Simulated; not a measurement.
# CaZnF4: a trial structure relaxed, part 3 of 3

Where does CaZnF4 go from the start given, RbAlF4 type (P4/mmm, No. 123)?

DFT PBEsol, scalar-relativistic, plane waves, PAW.

### Step 4. Full relaxation (candidate A)

input.yaml reads:

```yaml
crystal:
  lattice:
    - [4.1012316657, 0.0, 0.0]
    - [0.0, 4.1012316657, 0.0]
    - [0.0, 0.0, 6.9470736175]
  atoms:
    - { symbol: Ca, position: [0.0, 0.0, 0.0] }
    - { symbol: Zn, position: [0.5, 0.5, 0.5] }
    - { symbol: F, position: [0.5, 0.0, 0.0] }
    - { symbol: F, position: [0.0, 0.5, 0.0] }
    - { symbol: F, position: [0.0, 0.0, 0.3311750475] }
    - { symbol: F, position: [0.0, 0.0, 0.6688249525] }
basis:
  ecutwfc: 420
kpoints:
  mp_grid: { grid: [10, 10, 6] }
hamiltonian:
  xc: pbesol
scf:
  occupations: { method: gaussian, width: 0.1 }
output:
  forces: true
  stress: true
  eigenvalues: true
  write_density: true
  write_potential: true
  elf: true
  volumetric_format: npy
relax:
  adjacent_minimum: "off"
  f_tol: 0.01
  max_steps: 80
  cell: { stress_tol: 0.05 }
```

The run is started by

```
> dft run input.yaml --threads 1 --pin off --max-ram 2560MiB --backend cpu --events-out ev --progress --plain --runs-dir out
```

The program printed:

```text
Warning: RAYON_NUM_THREADS=1 ignored (pool sized by the plan → 1); use --threads N
Engine: dft, x86_64-unknown-linux-gnu
Pseudopotentials: kind: paw
Pseudopotential: Ca, paw, valence charge 10, recommended cutoff 420 eV (normal), Ca.paw
Pseudopotential: Zn, paw, valence charge 12, recommended cutoff 420 eV (normal), Zn.paw
Pseudopotential: F, paw, valence charge 7, recommended cutoff 420 eV (normal), F.paw
Functional definition: PBEsol
  exchange = pbesol_x
  correlation = pbesol_c
Crystal: 6 atoms, lattice volume = 116.850 Å³
Basis set: ecut = 420 eV, 2287 PW (Γ), exchange–correlation on 60×60×96 points (8 copies of the dense FFT grid, shifted against one another)
Bands: 31, of which v1, the nominal top of the filled ones, is band 25 counted from 1 (24 counted from 0)
Symmetry: 16 space group operations
Space group: P4/mmm (ITA 123), of the structure as read, at distance tolerance 4.9e-5 Å
k-points: 84 of 600
Non-local potential: Ca, projectors of the file, l = 0: 3, l = 1: 2, l = 2: 2
Non-local potential: Zn, projectors of the file, l = 0: 2, l = 1: 2, l = 2: 3, l = 3: 1
Non-local potential: F, projectors of the file, l = 0: 2, l = 1: 2, l = 2: 1
PAW form: soft (Blöchl's): semilocal exchange-correlation on the pseudo side does not see the compensation charge
PAW frozen core: Ca, regenerated for the run's functional, and the local potential with it (the file was generated under x = pbe(κ = 0.804, μ = 0.2195149727645171), c = pbe(β = 0.06672455060314922))
PAW frozen core: Zn, regenerated for the run's functional, and the local potential with it (the file was generated under x = pbe(κ = 0.804, μ = 0.2195149727645171), c = pbe(β = 0.06672455060314922))
PAW frozen core: F, regenerated for the run's functional, and the local potential with it (the file was generated under x = pbe(κ = 0.804, μ = 0.2195149727645171), c = pbe(β = 0.06672455060314922))
PAW one-centre angular grid: Ca, 110 points (default); XC on 64 Gauss nodes
PAW one-centre angular grid: Zn, 590 points (default); XC on 64 Gauss nodes
PAW one-centre angular grid: F, 110 points (default); XC on 64 Gauss nodes
Initial density: superposition of atomic densities (neutral atoms: chi_scale 0, normalization atom), corrected by the library's trained network
Initial wavefunctions: pseudopotential atomic-orbital guess
Functional: x = pbesol(κ = 0.804, μ = 0.12345679012345678), c = pbesol(β = 0.046)
SCF iter   1: F=—  HF=-8276.299268 eV  |F-HF|=—  |Δ(HF+E_count)|=         —  Δρ=1.99e-2  dr2=9.53e-1  ethr=1.77e-3  ⟨swp⟩=7.2  Hψ=12104  notcnv=0  defer=43
preconditioner: auto → LDOS  [metal: Δε(μ)=0.002 eV  Ē_g=13.780 eV  σ=0.100 eV  W_gap=0.01  n_scr=28 (ndim 8)  ℏωp=23.8 eV  f_vac=0.205  D(μ)=1.94/eV (n_scr^D=6)  β→1.0]
SCF iter   2: F=—  HF=-8276.503289 eV  |F-HF|=—  |Δ(HF+E_count)|=   2.04e-1  Δρ=6.48e-2  dr2=5.02e0  ethr=1.77e-3  ⟨swp⟩=3.0  Hψ=4757  notcnv=0  defer=144  recentre
SCF iter   3: F=—  HF=-8276.205694 eV  |F-HF|=—  |Δ(HF+E_count)|=   2.98e-1  Δρ=2.12e-2  dr2=5.06e-1  ethr=1.77e-3  ⟨swp⟩=2.2  Hψ=4649  notcnv=0  defer=64
SCF iter   4: F=—  HF=-8276.144156 eV  |F-HF|=—  |Δ(HF+E_count)|=   6.15e-2  Δρ=1.21e-2  dr2=1.57e-1  ethr=1.01e-3  ⟨swp⟩=1.8  Hψ=3404  notcnv=0  defer=84
SCF iter   5: F=—  HF=-8276.123146 eV  |F-HF|=—  |Δ(HF+E_count)|=   2.10e-2  Δρ=6.31e-3  dr2=5.96e-2  ethr=3.15e-4  ⟨swp⟩=2.0  Hψ=2769  notcnv=0  defer=89
SCF iter   6: F=—  HF=-8276.122227 eV  |F-HF|=—  |Δ(HF+E_count)|=   9.19e-4  Δρ=3.16e-3  dr2=1.62e-2  ethr=1.19e-4  ⟨swp⟩=1.1  Hψ=3282  notcnv=0  defer=104
SCF iter   7: F=—  HF=-8276.121781 eV  |F-HF|=—  |Δ(HF+E_count)|=   4.46e-4  Δρ=1.25e-3  dr2=2.06e-3  ethr=3.24e-5  ⟨swp⟩=1.0  Hψ=2498  notcnv=0  defer=104
SCF iter   8: F=—  HF=-8276.121755 eV  |F-HF|=—  |Δ(HF+E_count)|=   2.67e-5  Δρ=6.36e-4  dr2=5.88e-4  ethr=4.12e-6  ⟨swp⟩=1.0  Hψ=2498  notcnv=0  defer=104
SCF iter   9: F=—  HF=-8276.121757 eV  |F-HF|=—  |Δ(HF+E_count)|=   2.80e-6  Δρ=5.41e-4  dr2=4.00e-4  ethr=1.18e-6  ⟨swp⟩=1.0  Hψ=2498  notcnv=0  defer=104
SCF iter  10: F=—  HF=-8276.121747 eV  |F-HF|=—  |Δ(HF+E_count)|=   1.04e-5  Δρ=3.54e-4  dr2=1.55e-4  ethr=7.99e-7  ⟨swp⟩=1.0  Hψ=2498  notcnv=0  defer=104
SCF iter  11: F=—  HF=-8276.121739 eV  |F-HF|=—  |Δ(HF+E_count)|=   7.74e-6  Δρ=9.36e-5  dr2=1.05e-5  ethr=3.10e-7  ⟨swp⟩=1.0  Hψ=2498  notcnv=0  defer=104
SCF iter  12: F=—  HF=-8276.121372 eV  |F-HF|=—  |Δ(HF+E_count)|=   3.67e-4  Δρ=4.70e-5  dr2=2.61e-6  ethr=2.11e-8  ⟨swp⟩=2.0  Hψ=4587  notcnv=0  defer=104
SCF iter  13: F=—  HF=-8276.121372 eV  |F-HF|=—  |Δ(HF+E_count)|=   5.98e-8  Δρ=9.19e-6  dr2=1.04e-7  ethr=5.22e-9  ⟨swp⟩=1.0  Hψ=2498  notcnv=0  defer=104
SCF iter  14: F=—  HF=-8276.121372 eV  |F-HF|=—  |Δ(HF+E_count)|=   5.83e-9  Δρ=1.16e-5  dr2=1.57e-7  ethr=2.00e-10  ⟨swp⟩=11.3  Hψ=15274  notcnv=0
SCF iter  15: F=-8276.121372 eV  HF=-8276.121372 eV  |F-HF|=2.73e-10  |Δ(HF+E_count)|=   3.74e-9  Δρ=7.06e-7  dr2=3.69e-10  ethr=2.00e-10  ⟨swp⟩=5.9  Hψ=14147  notcnv=0
SCF 1 converged in 15 iterations: F = -8276.121372 eV  dr2 = 3.69e-10
relax step   1: F+E_penalty+E_count = -8276.12137234 eV  Δ(F+E_penalty+E_count) = +0.000e0 eV  max|allowed force component| = 2.485e-2 eV/Å  Δτ_max = 0.0000 Å  P = +0.271 GPa  Ω = 116.850 Å³  (15 SCF iters, dr2 threshold 1.00e-7 eV, accepted)
Crystal: 6 atoms, lattice volume = 117.528 Å³
Basis set: ecut = 420 eV, 2303 PW (Γ), exchange–correlation on 60×60×96 points (8 copies of the dense FFT grid, shifted against one another)
Initial density: handed on by an earlier stage of this run
Initial wavefunctions: those handed on with the density
iter 1 solved again at ethr=1.33e-4 eV; its pass at ethr=3.10e-3 eV (dr2=6.63e-2 eV) is discarded
SCF iter   1: F=—  HF=-8276.124037 eV  |F-HF|=—  |Δ(HF+E_count)|=         —  Δρ=6.42e-3  dr2=6.63e-2  ethr=1.33e-4  ⟨swp⟩=1.0  Hψ=10648  notcnv=0
preconditioner: auto → LDOS  [metal: Δε(μ)=0.009 eV  Ē_g=13.678 eV  σ=0.100 eV  W_gap=0.05  n_scr=36 (ndim 8)  ℏωp=23.7 eV  f_vac=0.215  D(μ)=5.91/eV (n_scr^D=46)  β→1.0]
SCF iter   2: F=—  HF=-8276.116533 eV  |F-HF|=—  |Δ(HF+E_count)|=   7.50e-3  Δρ=1.67e-3  dr2=7.80e-4  ethr=1.33e-4  ⟨swp⟩=2.0  Hψ=2838  notcnv=0
SCF iter   3: F=—  HF=-8276.121048 eV  |F-HF|=—  |Δ(HF+E_count)|=   4.52e-3  Δρ=7.85e-4  dr2=5.05e-4  ethr=1.56e-6  ⟨swp⟩=2.1  Hψ=4666  notcnv=0
SCF iter   4: F=—  HF=-8276.120790 eV  |F-HF|=—  |Δ(HF+E_count)|=   2.58e-4  Δρ=3.03e-4  dr2=9.20e-5  ethr=1.01e-6  ⟨swp⟩=2.0  Hψ=3276  notcnv=0
SCF iter   5: F=—  HF=-8276.120474 eV  |F-HF|=—  |Δ(HF+E_count)|=   3.16e-4  Δρ=6.46e-5  dr2=2.31e-6  ethr=1.84e-7  ⟨swp⟩=2.4  Hψ=5154  notcnv=0
SCF iter   6: F=-8276.120479 eV  HF=-8276.120479 eV  |F-HF|=1.94e-7  |Δ(HF+E_count)|=   5.59e-6  Δρ=1.41e-5  dr2=2.54e-7  ethr=8.51e-10  ⟨swp⟩=10.2  Hψ=18102  notcnv=0
SCF 2 converged in 6 iterations: F = -8276.120479 eV  dr2 = 2.54e-7
  Residual-converged pass: ⟨swp⟩=1.1  Hψ=2946  notcnv=0  max |occ|·‖R‖ = 7.1e-9 eV (tolerance 1.0e-8 eV)  dr2=2.54e-7  dr2_onsite=4.05e-8  max |Δocc| = 6.7e-10
relax step   2: F+E_penalty+E_count = -8276.12047919 eV  Δ(F+E_penalty+E_count) = +8.931e-4 eV  max|allowed force component| = 1.599e-2 eV/Å  Δτ_max = 0.0063 Å  P = +0.068 GPa  Ω = 117.528 Å³  energy of the carried Pulay correction = -1.903e-3 eV  (6 SCF iters, dr2 threshold 4.25e-7 eV, accepted)
Crystal: 6 atoms, lattice volume = 117.754 Å³
iter 1 solved again at ethr=5.97e-7 eV; its pass at ethr=3.10e-3 eV (dr2=2.99e-4 eV) is discarded
SCF iter   1: F=—  HF=-8276.120328 eV  |F-HF|=—  |Δ(HF+E_count)|=         —  Δρ=3.95e-4  dr2=2.96e-4  ethr=5.97e-7  ⟨swp⟩=2.1  Hψ=12335  notcnv=0
preconditioner: auto → LDOS  [metal: Δε(μ)=0.009 eV  Ē_g=13.674 eV  σ=0.100 eV  W_gap=0.05  n_scr=36 (ndim 8)  ℏωp=23.7 eV  f_vac=0.215  D(μ)=6.10/eV (n_scr^D=50)  β→1.0]
SCF iter   2: F=—  HF=-8276.120289 eV  |F-HF|=—  |Δ(HF+E_count)|=   3.97e-5  Δρ=2.03e-4  dr2=3.90e-5  ethr=5.92e-7  ⟨swp⟩=2.0  Hψ=3215  notcnv=0
SCF iter   3: F=—  HF=-8276.119941 eV  |F-HF|=—  |Δ(HF+E_count)|=   3.48e-4  Δρ=1.53e-4  dr2=1.88e-5  ethr=7.79e-8  ⟨swp⟩=2.0  Hψ=4705  notcnv=0
SCF iter   4: F=—  HF=-8276.119931 eV  |F-HF|=—  |Δ(HF+E_count)|=   1.00e-5  Δρ=5.02e-5  dr2=2.20e-6  ethr=3.76e-8  ⟨swp⟩=2.0  Hψ=3064  notcnv=0
SCF iter   5: F=—  HF=-8276.119930 eV  |F-HF|=—  |Δ(HF+E_count)|=   6.26e-7  Δρ=1.97e-5  dr2=3.83e-7  ethr=4.41e-9  ⟨swp⟩=2.0  Hψ=3114  notcnv=0
SCF iter   6: F=-8276.119930 eV  HF=-8276.119930 eV  |F-HF|=6.67e-9  |Δ(HF+E_count)|=   1.11e-7  Δρ=4.71e-6  dr2=2.02e-8  ethr=6.96e-11  ⟨swp⟩=6.0  Hψ=15511  notcnv=0
SCF 3 converged in 6 iterations: F = -8276.119930 eV  dr2 = 2.02e-8
relax step   3: F+E_penalty+E_count = -8276.11993004 eV  Δ(F+E_penalty+E_count) = +5.492e-4 eV  max|allowed force component| = 3.006e-3 eV/Å  Δτ_max = 0.0017 Å  P = -0.017 GPa  Ω = 117.754 Å³  energy of the carried Pulay correction = -2.534e-3 eV  (6 SCF iters, dr2 threshold 3.48e-8 eV, accepted)
[... 12 lines left out ...]
relax step   4: F+E_penalty+E_count = -8276.12264061 eV  Δ(F+E_penalty+E_count) = -2.711e-3 eV  max|allowed force component| = 3.338e-3 eV/Å  Δτ_max = 0.0000 Å  P = +0.032 GPa  Ω = 117.754 Å³  stress off target by 9.07e-2 GPa  SCF on the basis re-selected at this cell (its energy is not comparable with the rows above)  (8 SCF iters)
[... 12 lines left out ...]
relax step   5: F+E_penalty+E_count = -8276.12227629 eV  Δ(F+E_penalty+E_count) = +3.643e-4 eV  max|allowed force component| = 5.672e-4 eV/Å  Δτ_max = 0.0009 Å  P = -0.001 GPa  Ω = 117.892 Å³  energy of the carried Pulay correction = -4.139e-4 eV  (6 SCF iters, dr2 threshold 2.06e-8 eV, accepted)
iter 1 solved again at ethr=1.68e-7 eV; its pass at ethr=3.10e-3 eV (dr2=8.42e-5 eV) is discarded
SCF iter   1: F=—  HF=-8276.122876 eV  |F-HF|=—  |Δ(HF+E_count)|=         —  Δρ=8.75e-5  dr2=2.64e-6  ethr=1.68e-7  ⟨swp⟩=3.0  Hψ=19121  notcnv=0
preconditioner: auto → LDOS  [metal: Δε(μ)=0.005 eV  Ē_g=13.652 eV  σ=0.100 eV  W_gap=0.03  n_scr=36 (ndim 8)  ℏωp=23.7 eV  f_vac=0.215  D(μ)=6.04/eV (n_scr^D=46)  β→1.0]
SCF iter   2: F=—  HF=-8276.122756 eV  |F-HF|=—  |Δ(HF+E_count)|=   1.21e-4  Δρ=5.63e-5  dr2=2.33e-6  ethr=5.27e-9  ⟨swp⟩=2.0  Hψ=4742  notcnv=0
SCF iter   3: F=—  HF=-8276.122753 eV  |F-HF|=—  |Δ(HF+E_count)|=   2.41e-6  Δρ=1.83e-5  dr2=2.86e-7  ethr=4.66e-9  ⟨swp⟩=1.0  Hψ=2604  notcnv=0
SCF iter   4: F=—  HF=-8276.122756 eV  |F-HF|=—  |Δ(HF+E_count)|=   2.39e-6  Δρ=8.70e-6  dr2=8.39e-8  ethr=5.72e-10  ⟨swp⟩=1.0  Hψ=2604  notcnv=0
SCF iter   5: F=—  HF=-8276.122756 eV  |F-HF|=—  |Δ(HF+E_count)|=   1.44e-7  Δρ=2.17e-6  dr2=5.04e-9  ethr=1.68e-10  ⟨swp⟩=1.0  Hψ=2604  notcnv=0
SCF iter   6: F=—  HF=-8276.122756 eV  |F-HF|=—  |Δ(HF+E_count)|=   6.69e-9  Δρ=9.63e-7  dr2=9.98e-10  ethr=1.01e-11  ⟨swp⟩=2.0  Hψ=3024  notcnv=0
SCF iter   7: F=—  HF=-8276.122756 eV  |F-HF|=—  |Δ(HF+E_count)|=  4.37e-11  Δρ=3.60e-7  dr2=1.45e-10  ethr=2.00e-12  ⟨swp⟩=2.0  Hψ=3058  notcnv=0
SCF iter   8: F=-8276.122756 eV  HF=-8276.122756 eV  |F-HF|=1.82e-11  |Δ(HF+E_count)|=    0.00e0  Δρ=7.91e-8  dr2=5.00e-12  ethr=1.00e-12  ⟨swp⟩=5.0  Hψ=10302  notcnv=0
SCF 6 converged in 8 iterations: F = -8276.122756 eV  dr2 = 5.00e-12
relax step   6: F+E_penalty+E_count = -8276.12275588 eV  Δ(F+E_penalty+E_count) = -4.796e-4 eV  max|allowed force component| = 5.674e-4 eV/Å  Δτ_max = 0.0000 Å  P = +0.003 GPa  Ω = 117.892 Å³  stress off target by 2.09e-2 GPa  SCF on the basis re-selected at this cell (its energy is not comparable with the rows above)  (8 SCF iters)
basis re-selected at this cell: Δ(F+E_penalty+E_count) = -4.796e-4 eV, ΔP = +0.004 GPa vs the last step (what re-selecting the basis moved, of the pressure what is left beyond the Pulay correction that the steps carried, after the strain that the cell walked since its last selection, with what the two solves' SCF thresholds leave and, on support functions, any second-order correction that the steps lacked; it is no measure of the basis error at this ecutwfc). This SCF's stress stands 2.09e-2 GPa from its target on what of the cell is left free (relax.cell.stress_tol is 5.00e-2 GPa) and its largest allowed force component is 5.67e-4 eV/Å (relax.f_tol is 1.00e-2 eV/Å): within both
SCF converged after 8 iterations
Free energy (F): -8276.122756 eV
Harris-Foulkes:  -8276.122756 eV  (|F-HF|=1.82e-11)
Internal energy: -8276.092556 eV  (E = F + TS)
E sigma→0 (E₀):  -8276.107656 eV
Entropy (-TS):   -0.030200 eV (-5.033 meV/atom)
Fermi energy:    -0.247836 eV
--- Per-component energies (eV) ---
  E_band       = -421.472545
  E_kinetic    = 1227.959815
  E_local      = -5695.808775  (includes V_loc(G=0)·N_el)
  E_nonlocal   = 984.390798
  E_hartree    = 2209.591867
  E_xc         = -579.324392
  E_vxc        = -619.459532  (∫ρ·V_xc dr)
  E_paw        = -3409.868724  (= ΣΔE_a)
  E_vpaw       = -737.746422  (= ΣTr[D̂ρ^β])
  E_aug_tail   = 0.007829  (compensation charges beyond the density's cutoff)
  E_ewald      = -3014.126894
  E_core_change = 1.085920  (= ΣΔE_core)
  E_smearing   = -0.030200  (= −TS)
  E_closure    = -0.000000  (closes the sum)
  Σ components = -8276.122756   (vs F -8276.122756, Δ=0.00e0)
--- Forces (eV/Å), atoms counted from 1 ---
  atom   1  Ca    -0.00000000     0.00000000     0.00000000
  atom   2  Zn    -0.00000000     0.00000000     0.00000000
  atom   3  F     -0.00000000    -0.00000000    -0.00000000
  atom   4  F     -0.00000000     0.00000000     0.00000000
  atom   5  F     -0.00000000     0.00000000     0.00056743
  atom   6  F      0.00000000     0.00000000    -0.00056743
  max |Σ_I F_I| component: 1.08e-19 eV/Å
--- Stress (GPa, compression-positive) ---
       -0.006576       0.000000       0.000000
        0.000000      -0.006576       0.000000
        0.000000       0.000000       0.020946
  P = ⅓ Tr σ = 0.0026 GPa (0.026 kbar)
--- Band table (eV; the first three rows and the last of 84) ---
  k-point 0: bands = ["-34.6773", "-20.0067", "-19.7838", "-19.5806", "-19.5506", "-16.1401", "-16.1401", "-15.7111", "-6.7699", "-6.7574", "-6.7438", "-6.7438", "-6.7039", "-2.6431", "-1.6564", "-1.6564", "-1.2868", "-1.2176", "-1.2176", "-1.0369", "-0.9042", "-0.9042", "-0.7694", "-0.2783", "-0.2783", "-0.2740", "4.9984", "7.7403", "7.7403", "8.4603", "9.7658"]
  k-point 1: bands = ["-34.6773", "-20.0436", "-19.7431", "-19.5792", "-19.5506", "-16.1401", "-16.1401", "-15.7194", "-6.7698", "-6.7574", "-6.7438", "-6.7438", "-6.7039", "-2.5890", "-1.6600", "-1.6600", "-1.3864", "-1.2206", "-1.2206", "-0.9251", "-0.8968", "-0.8968", "-0.7695", "-0.3288", "-0.2775", "-0.2775", "4.8480", "7.7376", "7.7376", "8.8067", "9.7697"]
  k-point 2: bands = ["-34.6773", "-20.0965", "-19.6842", "-19.5746", "-19.5506", "-16.1401", "-16.1401", "-15.7361", "-6.7697", "-6.7574", "-6.7438", "-6.7438", "-6.7039", "-2.4708", "-1.6673", "-1.6673", "-1.4979", "-1.2261", "-1.2261", "-0.8825", "-0.8825", "-0.8164", "-0.7699", "-0.4195", "-0.2760", "-0.2760", "4.5850", "7.7321", "7.7321", "9.6676", "9.7775"]
  k-point 83: bands = ["-34.6362", "-20.3855", "-20.3855", "-20.0975", "-19.6374", "-15.7168", "-14.6356", "-14.6356", "-6.7579", "-6.7579", "-6.7475", "-6.7253", "-6.7010", "-2.2233", "-2.2233", "-2.1336", "-2.1335", "-2.1215", "-1.9485", "-1.3217", "-1.3217", "-0.9234", "-0.9234", "-0.7685", "-0.1714", "-0.1450", "5.3454", "5.3454", "6.0472", "10.6043", "10.6043"]
--- Relaxed structure (4 steps of the walk, 4 accepted, 2 SCFs on fresh bases) ---
  F+E_penalty+E_count = -8276.12275588 eV   max|allowed force component| = 5.674e-4 eV/Å   (the final SCF, on the basis selected at the relaxed cell)
  cell:  # Å, volume = 117.8922 Å³
    - [4.10535391988257, 1.009775051979526e-34, 0.0]
    - [1.009775051979526e-34, 4.10535391988257, 0.0]
    - [0.0, 0.0, 6.99493995498613]
  atoms:
    - { symbol: Ca, position: [-1.054760999531999e-36, -4.394837498049997e-37, 5.202200869895055e-21] }
    - { symbol: Zn, position: [0.5, 0.5, 0.5000000000000001] }
    - { symbol: F, position: [0.5, 1.0280098147612577e-36, 5.202200869895055e-21] }
    - { symbol: F, position: [-1.3987048037272163e-35, 0.5, 5.202200869895055e-21] }
    - { symbol: F, position: [2.61397291188365e-36, 1.5668551080004333e-37, 0.33039168621546783] }
    - { symbol: F, position: [3.898029780879127e-36, -1.494244749336999e-36, 0.6696083137845322] }
```

It took 81 s on 1 thread of Intel Xeon Platinum 8375C at 2.90GHz (Ice Lake), shared host; peak memory 0.61 GiB.

Step by step:

| step | energy from step 1 (eV/cell) | largest force component (eV/Å) | pressure (GPa) | volume (Å³) |
| --- | --- | --- | --- | --- |
| 1 | 0.0000 | 0.0248 | 0.27 | 116.85 |
| 2 | 0.0009 | 0.0160 | 0.07 | 117.53 |
| 3 | 0.0014 | 0.0030 | -0.02 | 117.75 |
| 4 | -0.0013 | 0.0033 | 0.03 | 117.75 |
| 5 | -0.0009 | 0.0006 | 0.00 | 117.89 |
| 6 | -0.0014 | 0.0006 | 0.00 | 117.89 |

Step 1 is the start. Steps 4, 6 each repeat the geometry before them on a plane-wave basis chosen anew, so the energy can jump there without any move.

|  | before | after | change |
| --- | --- | --- | --- |
| a (Å) | 4.101 | 4.105 | +0.1 % |
| b (Å) | 4.101 | 4.105 | +0.1 % |
| c (Å) | 6.947 | 6.995 | +0.7 % |
| volume (Å³/atom) | 19.48 | 19.65 | +0.9 % |
| shortest distance (Å) | 2.051 | 2.053 | +0.1 % |
| space group (0.01 Å) | P4/mmm | P4/mmm | same |

Forces and stress were held to the start's 16 operations: a distortion of lower symmetry was not tested.

Density in a lattice plane of the grid's cell (edges 4.11 and 6.99 Å, at 0.000 of the third edge), which holds Ca and F.

Ten even steps from '0' (0.01 e/Å³) to '9' (13.40 e/Å³):
```
33100135310013
11000000000001
00000000000000
00000000000000
21000000000001
84100000000014
95100000000015
21000000000001
00000000000000
00000000000000
00000000000000
21000000000001
95100000000015
84100000000014
21000000000001
00000000000000
00000000000000
11000000000001
33100135310013
54200169610024
```
Columns run along the first of these edges and rows up along the second, over one cell in 14 and 20 even steps from the bottom left corner. Atoms in the plane (fractional): Ca at (1.00, 0.00), F at (0.50, 0.00), F at (0.00, 0.33), F at (0.00, 0.67).

ELF in the same plane.

Values, 12 rows by 8 columns:
```
0.85 0.77 0.09 0.74 0.81 0.74 0.09 0.77
0.08 0.05 0.02 0.16 0.38 0.16 0.02 0.05
0.82 0.74 0.28 0.02 0.01 0.02 0.28 0.74
0.46 0.79 0.51 0.06 0.01 0.06 0.51 0.79
0.80 0.70 0.28 0.04 0.02 0.04 0.28 0.70
0.06 0.05 0.03 0.03 0.03 0.03 0.03 0.05
0.80 0.70 0.28 0.04 0.02 0.04 0.28 0.70
0.46 0.79 0.51 0.06 0.01 0.06 0.51 0.79
0.82 0.74 0.28 0.02 0.01 0.02 0.28 0.74
0.08 0.05 0.02 0.16 0.38 0.16 0.02 0.05
0.85 0.77 0.09 0.74 0.81 0.74 0.09 0.77
0.72 0.84 0.18 0.80 0.45 0.80 0.18 0.84
```
Columns run along the first of these edges and rows up along the second, over one cell in 8 and 12 even steps from the bottom left corner. Atoms in the plane (fractional): Ca at (1.00, 0.00), F at (0.50, 0.00), F at (0.00, 0.33), F at (0.00, 0.67).

Both are smooth fields of the valence electrons: close to the nuclei they are not physical.

Outside the cores ELF peaks at 0.82 in the shell around F, 0.5 Å from F.

### Step 5. What came out

What follows sums up all 3 parts.

Formation energies count from the elements, computed with the same settings in runs not shown here.

Rows marked E are candidates relaxed earlier by the same steps.

```
candidate                            start  space group at the end  atoms  volume (Å³/atom)  energy above the lowest (meV/atom)  gap on the mesh (eV)  formation energy (eV/atom)
       E1  zircon type (I4_1/amd, No. 141)                I4_1/amd     12             14.61                                 0.0                  4.93                      -3.066
        A    RbAlF4 type (P4/mmm, No. 123)                  P4/mmm      6             19.65                              1250.0                  0.00                      -1.816
```

In words: E1 (I4_1/amd) is lowest, 1250 meV/atom under A. Other structures, not tried here, may lie lower. With -3.07 eV/atom the lowest lies under the elements, which doesn't yet make it stable against other compounds of them. Spin polarisation is off in the runs that give these values; a magnetic solution could lie lower.

These are semilocal Kohn-Sham gaps, which aren't the measured quantity. Such gaps usually fall short of the measured ones.
